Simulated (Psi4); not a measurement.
# GeH3Cl (chlorogermane): HSE06/def2-TZVP

Aim: the energy change on altering one bond length of GeH3Cl (chlorogermane) at HSE06/def2-TZVP, from 2 runs. 

The calculation is run with Psi4 1.11.

1 further run of the same task is left out (set aside as unsound or not needed).

### 1 The system as given

GeH3Cl: 5 atoms, total charge 0, spin state singlet. SMILES: `[Cl][GeH3]`. Geometry: relaxed at PBE0-D4/def2-TZVP.

Bond lengths: Cl1–Ge2 2.155 Å, Ge2–H3 1.532 Å, Ge2–H4 1.532 Å, Ge2–H5 1.532 Å. Angles: Cl1–Ge2–H3 107.1°, Cl1–Ge2–H4 107.1°, Cl1–Ge2–H5 107.1°, H3–Ge2–H4 111.7°, H3–Ge2–H5 111.7°, H4–Ge2–H5 111.7°.

### 2 The energy at HSE06/def2-TZVP

Input file clgeh3.json:

```json
{
 "schema_name": "qcschema_input",
 "schema_version": 1,
 "molecule": {
  "schema_name": "qcschema_molecule",
  "schema_version": 2,
  "symbols": ["Cl", "Ge", "H", "H", "H"],
  "geometry": [-3.54474826, -0.04743213, 1.21188136, 0.30575769, -0.02626719, -0.1145174, 0.30311207, 1.24003828, -2.71761514, 1.16974047, -2.78488939, -0.26569549, 1.86043537, 1.47946658, 1.80790098],
  "molecular_charge": 0,
  "molecular_multiplicity": 1,
  "fix_symmetry": "c1",
  "fix_com": true,
  "fix_orientation": true
 },
 "driver": "energy",
 "model": {
  "method": "hse06",
  "basis": "def2-TZVP"
 },
 "keywords": {
  "puream": true,
  "e_convergence": 1e-09,
  "d_convergence": 1e-08,
  "scf_type": "pk",
  "dft_radial_points": 99,
  "dft_spherical_points": 590,
  "scf_properties": ["QUADRUPOLE", "MAYER_INDICES", "WIBERG_LOWDIN_INDICES"]
 }
}
```

Started as:

```sh
psi4 --qcschema clgeh3.json -n 1 --memory 1600MB
```

stdout:

```text
[...]
  Running in c1 symmetry.
[...]
  Nuclear repulsion =  176.393822154375727
[...]
  Multiplicity = 1
[...]
  Nalpha       = 26
  Nbeta        = 26
[...]
    Number of basis functions: 103
[...]
   @RKS iter   1: -2536.96850763923703   -1.54741e+00   3.04064e-02 ADIIS/DIIS
[...]
   @RKS iter  11: -2538.64541423972332    3.63798e-12   2.91103e-09 DIIS
[...]
    Orbital Energies [Eh]
    ---------------------
    Doubly Occupied:
       1A   -399.121384     2A   -101.681654     3A    -49.931743
       4A    -44.405874     5A    -44.404408     6A    -44.404408
       7A     -9.500685     8A     -7.231250     9A     -7.225395
      10A     -7.225395    11A     -6.302579    12A     -4.457466
      13A     -4.453057    14A     -4.453056    15A     -1.252696
      16A     -1.249741    17A     -1.249741    18A     -1.246016
      19A     -1.246016    20A     -0.818805    21A     -0.568479
      22A     -0.376770    23A     -0.376760    24A     -0.376158
      25A     -0.307707    26A     -0.307704
[...]
  @RKS Final Energy: -2538.64541423972332
   => Energetics <=
    Nuclear Repulsion Energy =            176.3938221543757265
    One-Electron Energy =               -3883.5925605844304300
    Two-Electron Energy =                1250.8774495957416093
    DFT Exchange-Correlation Energy =     -82.3241254054101717
    Empirical Dispersion Energy =           0.0000000000000000
    VV10 Nonlocal Energy =                  0.0000000000000000
    Total Energy =                      -2538.6454142397233227
[...]
 Multipole Moments:
 ------------------------------------------------------------------------------------
     Multipole            Electronic (a.u.)      Nuclear  (a.u.)        Total (a.u.)
 ------------------------------------------------------------------------------------
 L = 1.  Multiply by 2.5417464519 to convert [e a0] to [Debye]
 Dipole X            :         47.8731264          -47.1431864            0.7299399
 Dipole Y            :          1.7162619           -1.7122808            0.0039810
 Dipole Z            :        -16.0135361           15.7620167           -0.2515195
 Magnitude           :                                                    0.7720688
 L = 2.  Multiply by 1.3450342976 to convert [e a0^2] to [Debye ang]
 Quadrupole XX       :       -246.9403377          221.5220818          -25.4182559
 Quadrupole XY       :         -2.5015682            2.4720144           -0.0295538
[...]
```

The result, in JSON:

```text
{
 "driver": "energy",
 "model": {
  "method": "hse06",
  "basis": "def2-TZVP"
 },
 "success": true,
 "return_result": -2538.6454142397233,
 "properties": {
  "calcinfo_nbasis": 103,
  "calcinfo_nmo": 103,
  "calcinfo_nalpha": 26,
  "calcinfo_nbeta": 26,
  "calcinfo_natom": 5,
  "nuclear_repulsion_energy": 176.39382215437573,
  "return_energy": -2538.6454142397233,
  "scf_one_electron_energy": -3883.5925605844304,
  "scf_two_electron_energy": 1250.8774495957416,
  "scf_xc_energy": -82.32412540541017,
  "scf_dipole_moment": [0.7299399296145026, 0.003981041828247545, -0.2515194574350179],
  "scf_total_energy": -2538.6454142397233,
  "scf_iterations": 11
 }
}
```

Run time: 32 s. Hardware: 1 thread of AMD EPYC 7R43 (Zen 3), shared host; peak memory 0.8 GiB.

### 3 The distorted shape: energy and forces at HSE06/def2-TZVP

Input file job.inp:

```
memory 1600 mb

molecule {
  0 1
  Cl    -2.863033    -0.981253    -0.579451
  Ge    -0.825433    -0.970053    -1.281351
  H     -0.826833    -0.299953    -2.658851
  H     -0.368233    -2.429853    -1.361351
  H      0.984500     0.782900     0.956700
  symmetry c1
}

set {
  reference            rks
  puream               true
  e_convergence        1e-09
  d_convergence        1e-08
  scf_type             pk
  dft_radial_points    99
  dft_spherical_points 590
}

energy_value, wavefunction = gradient('hse06/def2-TZVP', return_wfn=True)
oeprop(wavefunction, 'MAYER_INDICES', 'DIPOLE', 'QUADRUPOLE', title='HSE06')
```

Started as:

```sh
psi4 job.inp job.out -n 1
```

job.out:

```text
[...]
  Running in c1 symmetry.
[...]
  Nuclear repulsion =  169.187762818737468
[...]
  Multiplicity = 1
[...]
  Nalpha       = 26
  Nbeta        = 26
[...]
    Number of basis functions: 103
[...]
   @RKS iter   1: -2536.33288059873439   -1.18336e+00   3.12790e-02 ADIIS/DIIS
[...]
   @RKS iter  17: -2538.48453124292473   -5.91172e-12   2.35702e-09 DIIS
[...]
    Orbital Energies [Eh]
    ---------------------
    Doubly Occupied:
       1A   -399.159104     2A   -101.709315     3A    -49.967607
       4A    -44.442153     5A    -44.440918     6A    -44.439704
       7A     -9.527655     8A     -7.258159     9A     -7.252875
      10A     -7.251999    11A     -6.337134    12A     -4.491743
      13A     -4.489074    14A     -4.485636    15A     -1.286013
      16A     -1.284498    17A     -1.281693    18A     -1.280773
      19A     -1.279204    20A     -0.841823    21A     -0.572027
      22A     -0.398976    23A     -0.398471    24A     -0.351606
      25A     -0.329640    26A     -0.233966
[...]
  @RKS Final Energy: -2538.48453124292473
   => Energetics <=
    Nuclear Repulsion Energy =            169.1877628187374683
    One-Electron Energy =               -3867.7156052202249157
    Two-Electron Energy =                1242.2372501798513440
    DFT Exchange-Correlation Energy =     -82.1939390212889833
    Empirical Dispersion Energy =           0.0000000000000000
    VV10 Nonlocal Energy =                  0.0000000000000000
    Total Energy =                      -2538.4845312429247315
[...]
  -Total Gradient:
     Atom            X                  Y                   Z
    ------   -----------------  -----------------  -----------------
       1       -0.006202026411    -0.000879480698     0.000750422910
       2       -0.002825654727    -0.010346845913    -0.015974522966
       3       -0.001881888796    -0.005169385341     0.000438232462
       4       -0.003414413184     0.001939039715    -0.003884855255
       5        0.014312649485     0.014473765851     0.018702792924
[...]
 Multipole Moments:
 ------------------------------------------------------------------------------------
     Multipole            Electronic (a.u.)      Nuclear  (a.u.)        Total (a.u.)
 ------------------------------------------------------------------------------------
 L = 1.  Multiply by 2.5417464519 to convert [e a0] to [Debye]
 Dipole X            :          0.6695913           -0.6186282            0.0509631
 Dipole Y            :         -1.4486274            0.9519667           -0.4966608
 Dipole Z            :         -2.6150224            1.7816380           -0.8333844
 Magnitude           :                                                    0.9714930
 L = 2.  Multiply by 1.3450342976 to convert [e a0^2] to [Debye ang]
 Quadrupole XX       :       -219.2393197          192.5273340          -26.7119857
 Quadrupole XY       :        -13.9782391           12.0355917           -1.9426473
[...]
```

Wall time 62 s (1 thread of AMD EPYC 7R43 (Zen 3), shared host); peak memory 0.78 GiB.

### 4 Outcome

Level: HSE06/def2-TZVP.

| quantity | value |
| --- | --- |
| first shape: total energy | -2538.64541 Eh |
| first shape: dipole moment | 1.96 D |
| first shape: HOMO energy | -8.37 eV |
| first shape: LUMO energy | -0.68 eV |
| first shape: HOMO–LUMO gap | 7.69 eV |
| distorted shape: total energy | -2538.48453 Eh |
| distorted shape: dipole moment | 2.47 D |
| distorted shape: HOMO energy | -6.37 eV |
| distorted shape: LUMO energy | -4.68 eV |
| distorted shape: HOMO–LUMO gap | 1.68 eV |
| distorted shape: largest force on an atom | 1.421 eV/Å |
| energy change with the Ge2–H5 bond stretched from 1.532 to 3.370 Å | 4.378 eV |

One bond (distorted shape) is far stretched, which a spin-restricted single reference describes badly; a broken-symmetry solution may lie lower. With the Ge2–H5 bond stretched from 1.532 to 3.370 Å the energy rises by 4.38 eV (422 kJ/mol). The first shape isn't relaxed at this level, so the change isn't measured from a minimum. A restricted reference can't describe the breaking bond well at this length.
